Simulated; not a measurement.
# AgCl: structure types compared, part 4 of 4

Aim: relax 2 candidate structures of AgCl by the same steps and rank them by energy.

DFT PBE, scalar-relativistic, plane waves, PAW. The steps go on from the part before.

### 12 Ranking

What follows sums up all 4 parts. Changes of volume or cell count from the first structure of part 1.

Formation energies count from the elements, computed with the same settings in runs not shown here.

| candidate | start | space group at the end | atoms | volume (Å³/atom) | energy above the lowest (meV/atom) | gap on the mesh (eV) | formation energy (eV/atom) |
| --- | --- | --- | --- | --- | --- | --- | --- |
| B | CoSn type (P6/mmm, No. 191) | P6/mmm | 6 | 22.69 | 0.0 | 0.00 | -0.366 |
| A | CuAu (L1_0) type (P4/mmm, No. 123) | Pm-3m | 2 | 20.20 | 53.2 | 0.57 | -0.312 |

The lowest is B, in P6/mmm; A follows 53 meV/atom higher. The ranking holds among these candidates alone. Candidate A ended in another space group than at the start: P4/mmm to Pm-3m. With -0.37 eV/atom the lowest lies under the elements, which doesn't yet make it stable against other compounds of them.

These are semilocal Kohn-Sham gaps, which aren't the measured quantity. Such gaps usually fall short of the measured ones. Counted by bands, a gap of 0.02 to 0.03 eV stays open on the mesh in 2 runs that read as metallic: the smearing reaches across it.

Timing: 7 of the runs behind this (inputs of 2 to 6 atoms) needed 1.3 s to 1.9 min of wall time each (median 18 s), on one thread of Arm Neoverse V2. Among them: PBE single point (2 runs), 1.3 to 6.5 s each; PBE cell relaxation (4 runs), 10 s to 1.9 min each. Each time covers all that its run computed. The hosts were shared, so the times are rough. The program was a development build.
